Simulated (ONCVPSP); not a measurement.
# An ONCV potential for curium, from input to tests

Task: generate the file, and judge it by its errors in other configurations, its logarithmic derivatives, its ghosts and its cutoff.

Program: ONCVPSP 4.0.1. Reference atom: PBE, scalar-relativistic, spherical and spin-unpolarised. All values are calculated.

### Step 1. Starting point

Typed settings, in words:

```
element                 : curium (Cm, Z = 96)
type                    : optimised norm-conserving Vanderbilt (ONCV)
frozen core             : [Xe] 4f14 5d10
valence charge          : 18
reference configuration : 5f7 6s2 6p6 6d1 7s2
partial waves           : 6s+7s: rc 2.55 bohr, ncon 4, nbas 9, qcut 3.7 1/bohr, 2 projectors; 6p: rc 1.55 bohr, ncon 4, nbas 7, qcut 6.1 1/bohr, 2 projectors, debl 3.6 Ha; 6d: rc 2.65 bohr, ncon 5, nbas 8, qcut 3.9 1/bohr, 2 projectors, debl 2.1 Ha; 5f: rc 1.30 bohr, ncon 4, nbas 8, qcut 14.8 1/bohr, 1 projector
local potential         : polynomial inside 1.15 bohr (lpopt 5, dvloc0 0 Ha)
core correction         : not asked for
```

The outer shells as boxes (Hund's rule for the drawing; the calculation is spin-unpolarised):

```
[Xe] core
4f [↑↓][↑↓][↑↓][↑↓][↑↓][↑↓][↑↓]
5d [↑↓][↑↓][↑↓][↑↓][↑↓]
5f [↑ ][↑ ][↑ ][↑ ][↑ ][↑ ][↑ ]
6s [↑↓]
6p [↑↓][↑↓][↑↓]
6d [↑ ][  ][  ][  ][  ]
7s [↑↓]
```

An earlier all-electron run gives the scale for the radii.

All-electron outer shells of the reference configuration (PBE, scalar-relativistic, ld1.x):

```json
{"shell": "5d", "level (eV)": "-121.04", "outermost node (bohr)": "0.40", "outermost maximum (bohr)": "0.73"}
{"shell": "6s", "level (eV)": "-56.05", "outermost node (bohr)": "0.72", "outermost maximum (bohr)": "1.23"}
{"shell": "6p", "level (eV)": "-25.95", "outermost node (bohr)": "0.82", "outermost maximum (bohr)": "1.49"}
{"shell": "5f", "level (eV)": "-6.80", "outermost node (bohr)": "0.40", "outermost maximum (bohr)": "0.91"}
{"shell": "7s", "level (eV)": "-4.53", "outermost node (bohr)": "1.60", "outermost maximum (bohr)": "3.23"}
{"shell": "6d", "level (eV)": "-2.01", "outermost node (bohr)": "0.98", "outermost maximum (bohr)": "2.25"}
{"shell": "7p", "level (eV)": "-1.11", "outermost node (bohr)": "2.06", "outermost maximum (bohr)": "4.82"}
```

### Step 2. The generation run

Cm.dat

```
# ATOM AND REFERENCE CONFIGURATION
# atsym  z   nc   nv     iexc    psfile
  Cm 96.00   13    5        4      upf
#
#   n    l    f
    1    0    2.00
    2    0    2.00
    2    1    6.00
    3    0    2.00
    3    1    6.00
    3    2   10.00
    4    0    2.00
    4    1    6.00
    4    2   10.00
    4    3   14.00
    5    0    2.00
    5    1    6.00
    5    2   10.00
    5    3    7.00
    6    0    2.00
    6    1    6.00
    6    2    1.00
    7    0    2.00
#
# PSEUDOPOTENTIAL AND OPTIMIZATION
# lmax
    3
#
#   l,   rc,      ep,       ncon, nbas, qcut
    0    2.55    0.00    4    9    3.70
    1    1.55    0.00    4    7    6.10
    2    2.65    0.00    5    8    3.90
    3    1.30    0.00    4    8   14.80
#
# LOCAL POTENTIAL
# lloc, lpopt,  rc(5),   dvloc0
    4    5    1.15    0.00
#
# VANDERBILT-KLEINMAN-BYLANDER PROJECTORs
# l, nproj, debl
    0    2    1.70
    1    2    3.60
    2    2    2.10
    3    1    0.80
#
# MODEL CORE CHARGE
# icmod, fcfact, rcfact
    0    0.00    0.00
#
# LOG DERIVATIVE ANALYSIS
# epsh1, epsh2, depsh
   -4.00    5.00    0.02
#
# OUTPUT GRID
# rlmax, drl
    6.00    0.01
#
# TEST CONFIGURATIONS
# ncnf
    4
# nvcnf
#   n    l    f
    5
    5    3    7.00
    6    0    2.00
    6    1    6.00
    6    2    1.00
    7    0    1.00
#
    5
    5    3    7.00
    6    0    2.00
    6    1    6.00
    6    2    1.00
    7    0    0.00
#
    5
    5    3    7.00
    6    0    2.00
    6    1    6.00
    6    2    0.00
    7    0    0.00
#
    5
    5    3    8.00
    6    0    2.00
    6    1    6.00
    6    2    0.00
    7    0    2.00
#
```

On the command line:

```sh
$ oncvpsp.x < Cm.dat > Cm.out
```

The output, Cm.out (without the consistency checks and plot data):

```text
ONCVPSP  (Optimized Norm-Conservinng Vanderbilt PSeudopotential)
scalar-relativistic version 4.0.1

#   n    l    f        energy (Ha)
    1    0    2.00    -4.7401446E+03
    2    0    2.00    -9.0109618E+02
    2    1    6.00    -7.3588666E+02
    3    0    2.00    -2.3071916E+02
    3    1    6.00    -1.8536744E+02
    3    2   10.00    -1.4883270E+02
    4    0    2.00    -6.0355105E+01
    4    1    6.00    -4.5581797E+01
    4    2   10.00    -3.1686437E+01
    4    3   14.00    -1.7283674E+01
    5    0    2.00    -1.3756149E+01
    5    1    6.00    -9.0951791E+00
    5    2   10.00    -4.4482646E+00
    5    3    7.00    -2.4988151E-01
    6    0    2.00    -2.0598901E+00
    6    1    6.00    -9.5364642E-01
    6    2    1.00    -7.3749538E-02
    7    0    2.00    -1.6635620E-01

Reference configufation results
  iterations    31
  all-electron total energy (Ha)   -3.12256561D+04

Begin loop to  construct optimized pseudo wave functions
and semi-local pseudopoentials for all angular momenta

Calculating optimized projector #   1

 for l=   0

    Fraction of norm inside rc  0.989389
    Optimizing pswf for qcut=   3.69 a_B^-1,  ecut=   6.82 Ha
    Residual kinetic energy error=  2.21D-05 Ha

    Energy error per electron        Cutoff
         Ha          eV             Ha
         0.01000     0.27211        3.03
         0.00100     0.02721        3.95
         0.00010     0.00272        5.10
         0.00001     0.00027       21.35

Calculating optimized projector #   2

 for l=   0

    Fraction of norm inside rc  0.148830
    Optimizing pswf for qcut=   3.69 a_B^-1,  ecut=   6.82 Ha
    Residual kinetic energy error=  1.99D-04 Ha

    Energy error per electron        Cutoff
         Ha          eV             Ha
         0.01000     0.27211        2.40
         0.00100     0.02721        3.82
         0.00010     0.00272       10.71
         0.00001     0.00027       42.92

   Wellstate for l =  1  n =  8
     eigenvalue =   2.6464
     asymptotic potential =   3.1464
     half-point radius =  3.2313

Calculating optimized projector #   1

 for l=   1

    Fraction of norm inside rc  0.437633
    Optimizing pswf for qcut=   6.10 a_B^-1,  ecut=  18.62 Ha
    Residual kinetic energy error=  3.23D-04 Ha

    Energy error per electron        Cutoff
         Ha          eV             Ha
         0.01000     0.27211       13.02
         0.00100     0.02721       16.83
         0.00010     0.00272       26.46
         0.00001     0.00027       48.29

Calculating optimized projector #   2

 for l=   1

    Fraction of norm inside rc  0.079175
    Optimizing pswf for qcut=   6.10 a_B^-1,  ecut=  18.62 Ha
    Residual kinetic energy error=  1.56D-03 Ha

    Energy error per electron        Cutoff
         Ha          eV             Ha
         0.01000     0.27211       13.48
         0.00100     0.02721       34.50
         0.00010     0.00272       80.63
         0.00001     0.00027       94.38

   Wellstate for l =  2  n =  8
     eigenvalue =   2.0263
     asymptotic potential =   2.5263
     half-point radius =  4.4119

Calculating optimized projector #   1

 for l=   2

    Fraction of norm inside rc  0.427902
    Optimizing pswf for qcut=   3.89 a_B^-1,  ecut=   7.58 Ha
    Residual kinetic energy error=  3.68D-05 Ha

    Energy error per electron        Cutoff
         Ha          eV             Ha
         0.01000     0.27211        3.96
         0.00100     0.02721        5.47
         0.00010     0.00272        7.09
         0.00001     0.00027       24.55

Calculating optimized projector #   2

 for l=   2

    Fraction of norm inside rc  0.199316
    Optimizing pswf for qcut=   3.89 a_B^-1,  ecut=   7.58 Ha
    Residual kinetic energy error=  3.96D-04 Ha

    Energy error per electron        Cutoff
         Ha          eV             Ha
         0.01000     0.27211        5.41
         0.00100     0.02721        6.93
         0.00010     0.00272       17.14
         0.00001     0.00027       33.52

Calculating optimized projector #   1

 for l=   3

    Fraction of norm inside rc  0.641197
    Optimizing pswf for qcut=  14.81 a_B^-1,  ecut= 109.63 Ha
    Residual kinetic energy error=  3.39D-08 Ha

    Energy error per electron        Cutoff
         Ha          eV             Ha
         0.01000     0.27211       58.05
         0.00100     0.02721       71.54
         0.00010     0.00272       82.60
         0.00001     0.00027       91.80

Construct Vanderbilt / Kleinmman-Bylander projectors

B matrix Hermiticity error, ll=   0
   1   2    2.0969E-04

  Orthonormal projector coefficients  1.4494E+01  1.4269E+00

B matrix Hermiticity error, ll=   1
   1   2   -5.1332E-04

  Orthonormal projector coefficients  1.3840E+01  1.8362E+00

B matrix Hermiticity error, ll=   2
   1   2   -1.3269E-04

  Orthonormal projector coefficients  7.1697E+00  5.9145E-01

Pseudoatom total energy  -96.142181

Diagnostic tests using Vanderbilt-Kleinman-Bylander pseudopotentials
  1 or more projectors used as specified by nproj input data

   l    rcore       rmatch      e in        delta e   norm test  slope test

   0   2.5637432   2.6415840  -2.0598901   0.0000011   1.0002066   1.0001906
   0   2.5637432   2.6415840  -0.1663562   0.0000004   1.0000193   1.0000148

   1   1.5511155   1.5982108  -0.9536464  -0.0000095   1.0000517   1.0000863
   1   1.5511155   1.5982108   2.6463536   0.0000151   1.0003257   1.0003257

   2   2.6574335   2.7381190  -0.0737495   0.0000004   1.0000223   1.0000232
   2   2.6574335   2.7381190   2.0262505   0.0000294   1.0002427   1.0002427

   3   1.3040754   1.3436700  -0.2498815   0.0000221   1.0000098   0.9999898

 Testing for bound ghosts
   n   l    E NL Schr. Eq   E Basis Diag.   E Cutoff

       0                       -5.511710     53.63  WARNING - GHOST(-)
   1   0       -2.059889       -2.059888     53.63
   2   0       -0.166356       -0.159053     53.63

   2   1       -0.953656       -0.952269     91.92

   3   2       -0.073749       -0.069762     48.67

   4   3       -0.249859       -0.244750    174.03

 Testing for highly-localized positive-energy ghosts
       l    <radius>/rc     E Basis Diag.   E Cutoff

       1        0.302113        0.735077     91.92  WARNING - GHOST(+)

       2        0.577221        3.445899     48.67  WARNING - GHOST(+)

Test configuration 0

   n   l     f        eae           eps        diff
   1   0  2.0000-4740.14456048
   2   0  2.0000 -901.09617575
   2   1  6.0000 -735.88666350
   3   0  2.0000 -230.71916130
   3   1  6.0000 -185.36743884
   3   2 10.0000 -148.83270103
   4   0  2.0000  -60.35510509
   4   1  6.0000  -45.58179679
   4   2 10.0000  -31.68643659
   4   3 14.0000  -17.28367390
   5   0  2.0000  -13.75614870
   5   1  6.0000   -9.09517914
   5   2 10.0000   -4.44826456
   5   3  7.0000   -0.24988151   -0.24985940    2.21D-05
   6   0  2.0000   -2.05989006   -2.05988899    1.07D-06
   6   1  6.0000   -0.95364642   -0.95365593   -9.51D-06
   6   2  1.0000   -0.07374954   -0.07374918    3.58D-07
   7   0  2.0000   -0.16635620   -0.16635576    4.41D-07

    Total energies and differences
      AE_ref= -3.12256561D+04  AE_tst= -3.12256561D+04  dif=  0.00D+00
      PS_ref= -9.61421810D+01  PS_tst= -9.61421810D+01  dif=  1.71D-13
      PSP excitation error= -1.71D-13

Test configuration 1

   n   l     f        eae           eps        diff
   1   0  2.0000-4740.38169311
   2   0  2.0000 -901.33230017
   2   1  6.0000 -736.12279464
   3   0  2.0000 -230.95495246
   3   1  6.0000 -185.60323064
   3   2 10.0000 -149.06846491
   4   0  2.0000  -60.59098764
   4   1  6.0000  -45.81767896
   4   2 10.0000  -31.92229946
   4   3 14.0000  -17.51950372
   5   0  2.0000  -13.99198447
   5   1  6.0000   -9.33104959
   5   2 10.0000   -4.68413929
   5   3  7.0000   -0.48560175   -0.48649860   -8.97D-04
   6   0  2.0000   -2.29636862   -2.29696305   -5.94D-04
   6   1  6.0000   -1.18986085   -1.18959528    2.66D-04
   6   2  1.0000   -0.28776700   -0.28756206    2.05D-04
   7   0  1.0000   -0.36333840   -0.36339052   -5.21D-05

    Total energies and differences
      AE_ref= -3.12256561D+04  AE_tst= -3.12253936D+04  dif=  2.62D-01
      PS_ref= -9.61421810D+01  PS_tst= -9.58795392D+01  dif=  2.63D-01
      PSP excitation error= -1.81D-04

Test configuration 2

   n   l     f        eae           eps        diff
   1   0  2.0000-4740.65808961
   2   0  2.0000 -901.60723908
   2   1  6.0000 -736.39774501
   3   0  2.0000 -231.22917734
   3   1  6.0000 -185.87745222
   3   2 10.0000 -149.34267322
   4   0  2.0000  -60.86531688
   4   1  6.0000  -46.09200579
   4   2 10.0000  -32.19659781
   4   3 14.0000  -17.79373307
   5   0  2.0000  -14.26617465
   5   1  6.0000   -9.60530148
   5   2 10.0000   -4.95844782
   5   3  7.0000   -0.75912381   -0.76147694   -2.35D-03
   6   0  2.0000   -2.57127841   -2.57268953   -1.41D-03
   6   1  6.0000   -1.46269050   -1.46210738    5.83D-04
   6   2  1.0000   -0.53375787   -0.53321970    5.38D-04

    Total energies and differences
      AE_ref= -3.12256561D+04  AE_tst= -3.12249220D+04  dif=  7.34D-01
      PS_ref= -9.61421810D+01  PS_tst= -9.54076211D+01  dif=  7.35D-01
      PSP excitation error= -5.34D-04

Test configuration 3

psatom: WARNING lschvkbb convergence error n,l,iter=   3   2   3
ea(ii),et,emin,emax -7.374918E-02 -8.112410E-02 -8.112410E-02 -8.112410E-02
run_config: WARNING for fully non-local PS atom, stg. 1
 WARNING no output for configuration 4

Test configuration 4

   n   l     f        eae           eps        diff
   1   0  2.0000-4739.97363048
   2   0  2.0000 -900.91736787
   2   1  6.0000 -735.70833727
   3   0  2.0000 -230.53008923
   3   1  6.0000 -185.17835205
   3   2 10.0000 -148.64409822
   4   0  2.0000  -60.16735635
   4   1  6.0000  -45.39438669
   4   2 10.0000  -31.49903390
   4   3 14.0000  -17.09518469
   5   0  2.0000  -13.57068148
   5   1  6.0000   -8.91314780
   5   2 10.0000   -4.27369953
   5   3  8.0000   -0.11262764   -0.11229363    3.34D-04
   6   0  2.0000   -1.93430044   -1.92030501    1.40D-02
   6   1  6.0000   -0.85660617   -0.85926974   -2.66D-03
   7   0  2.0000   -0.14354386   -0.14324060    3.03D-04

    Total energies and differences
      AE_ref= -3.12256561D+04  AE_tst= -3.12257827D+04  dif= -1.27D-01
      PS_ref= -9.61421810D+01  PS_tst= -9.62659529D+01  dif= -1.24D-01
      PSP excitation error= -2.84D-03
```

Wall time 4.4 s (1 thread of AMD EPYC 9R45, shared host).

Partial waves on a coarse radial grid (AE all-electron, PS pseudo):

```
r (bohr)    6d AE   6d PS    6s AE   6s PS
   0.132  -0.0371  0.0007  -0.1602  0.1758
   0.265   0.1623  0.0054   0.3489  0.3456
   0.398  -0.0213  0.0179  -0.3553  0.5007
   0.530  -0.2094  0.0406  -0.5703  0.6334
   0.663  -0.2534  0.0752  -0.2050  0.7407
   0.795  -0.1816  0.1209   0.3084  0.8179
   0.928  -0.0536  0.1762   0.7203  0.8652
   1.060   0.0858  0.2373   0.9574  0.8827
   1.193   0.2158  0.3018   1.0457  0.8727
   1.325   0.3248  0.3653   1.0291  0.8386
   1.458   0.4124  0.4256   0.9501  0.7845
   1.590   0.4784  0.4788   0.8413  0.7164
   1.723   0.5265  0.5230   0.7222  0.6390
   1.855   0.5589  0.5559   0.6074  0.5585
   1.988   0.5792  0.5777   0.5017  0.4775
   2.120   0.5897  0.5892   0.4099  0.4004
   2.252   0.5927  0.5926   0.3315  0.3290
   2.385   0.5899  0.5899   0.2657  0.2653
   2.518   0.5828  0.5828   0.2115  0.2115
   2.650   0.5726  0.5726   0.1679  0.1679
   2.782   0.5601  0.5601   0.1327  0.1327
   2.915   0.5459  0.5459   0.1044  0.1043
   3.048   0.5306  0.5306   0.0818  0.0818
   3.180   0.5146  0.5146   0.0641  0.0641
   3.312   0.4981  0.4980   0.0502  0.0501
   3.445   0.4811  0.4811   0.0391  0.0391
```

### Step 3. Transferability, from the output's test configurations

1 test gave no usable energy difference (5f7 6s2 6p6 6d0 7s0).

The tests as a table, with energies relative to 5f7 6s2 6p6 6d1 7s2.

```csv
valence configuration,charge,ΔE all-electron (eV),error AE − PS (meV)
5f7 6s2 6p6 6d1 7s1,+1,7.142,-4.9
5f7 6s2 6p6 6d1 7s0,+2,19.974,-15
5f8 6s2 6p6 6d0 7s2,0,-3.445,-77
```

### Step 4. Scattering by logarithmic derivatives

Taken from the files of the generation run. The phase is arctan(r·R′/R) of the radial function R, unwrapped, with energies in Ha. A pole is an energy at which the radial function vanishes at the test radius. The pseudo phase is shifted by a multiple of π to meet the all-electron one at the reference energy. Levels narrower than the energy grid can be missing from the poles. The last column is the largest difference on the grid between −0.5 and +0.5 Ha.

```tsv
channel	radius (bohr)	reference (Ha)	poles AE	poles PS	window around the reference with phases within 0.05 rad (Ha)	largest difference near zero (rad)
s	2.59	-0.17	-2.00, 2.01	-2.00, 1.87, 4.74	below 2.5	0.002
p	1.57	-0.95	2.68	0.72, 2.68	below 0.7	0.002
d	2.69	-0.07	0.64, 4.50	0.64, 3.37, 4.67	below 3.3	0.001
f	1.32	-0.25	1.65	1.66	the whole range	0.000
```

Phases (rad) along the scan:

```
E (Ha)    s AE    s PS    f AE    f PS
 -3.98   1.390   1.390   1.146   1.146
 -3.50   1.369   1.369   1.089   1.090
 -3.02   1.337   1.337   1.009   1.009
 -2.54   1.263   1.263   0.884   0.884
 -2.06  -1.392  -1.392   0.670   0.671
 -1.58  -1.806  -1.807   0.279   0.279
 -1.10  -1.933  -1.933  -0.330  -0.330
 -0.62  -2.175  -2.176  -0.862  -0.862
 -0.14  -3.028  -3.028  -1.167  -1.167
  0.34  -4.162  -4.164  -1.339  -1.339
  0.82  -4.485  -4.489  -1.448  -1.448
  1.30  -4.612  -4.619  -1.526  -1.525
  1.78  -4.685  -4.699  -1.587  -1.585
  2.26  -4.740  -4.772  -1.639  -1.636
  2.74  -4.795  -4.889  -1.687  -1.683
  3.22  -4.867  -5.657  -1.736  -1.731
  3.70  -5.005  -7.613  -1.789  -1.781
  4.18  -5.511  -7.778  -1.851  -1.839
  4.66  -7.168  -7.845  -1.929  -1.911
```

### Step 5. Plane-wave cutoff and ghosts

Read off the output, the cutoffs (Ha) at which the residual kinetic energy of the hardest occupied pseudo-wave falls to 1 and 0.1 mHa per electron: 72 Ha and 83 Ha.

The program's own ghost test: GHOST(-) flagged for s at -150.0 eV; GHOST(+) flagged for p at 20.0 eV, d at 93.8 eV.

Cutoff (Ha) at which the first wave of each channel reaches a given error (Ha per electron):

```
  error     s     p     d     f
1.0e-02   3.0  13.0   4.0  58.0
3.2e-03   3.5  15.1   4.8  65.2
1.0e-03   3.9  16.8   5.5  71.5
3.2e-04   4.4  19.2   6.2  77.3
1.0e-04   5.1  26.5   7.1  82.6
3.2e-05   5.9  41.3   8.0  87.1
1.0e-05  21.4  48.3  24.6  91.8
```

### Step 6. What came out

```
                                                quantity                                               value
  cutoffs for 1 and 0.1 mHa per electron, occupied waves                                     72 Ha and 83 Ha
                                            bound ghosts                                     s at -149.98 eV
                                          GHOST(+) flags                              p at 20 eV, d at 94 eV
                            largest test error (AE − PS)  -77 meV, for 5f8 6s2 6p6 6d0 7s2 (1 test unsolved)
largest phase difference near zero energy, channels read                                           0.002 rad
```

In words: A bound ghost (s) makes it unfit for use: electrons can fall into a state that the atom doesn't have. The worst unpolarised test, 5f8 6s2 6p6 6d0 7s2, is off by 77 meV on 3.4 eV; by total energies transferability rates as fair where solved. Of the tests 1 gave no usable energy difference, which is a warning in itself. By its cutoff, 72 Ha for the looser tolerance, it is very hard. At the looser tolerance the 5f wave is the slowest; 6p needs 17 Ha. Near zero energy the phases of the channels with partial waves agree within 0.002 rad. The pseudo curves have a pole with no partner nearby in the atom's: p at 0.72 Ha. At positive energy that is a spurious or a displaced resonance. The program also flags highly localised states, GHOST(+) (p, d). These are tests on the free atom; a crystal test is still owed.
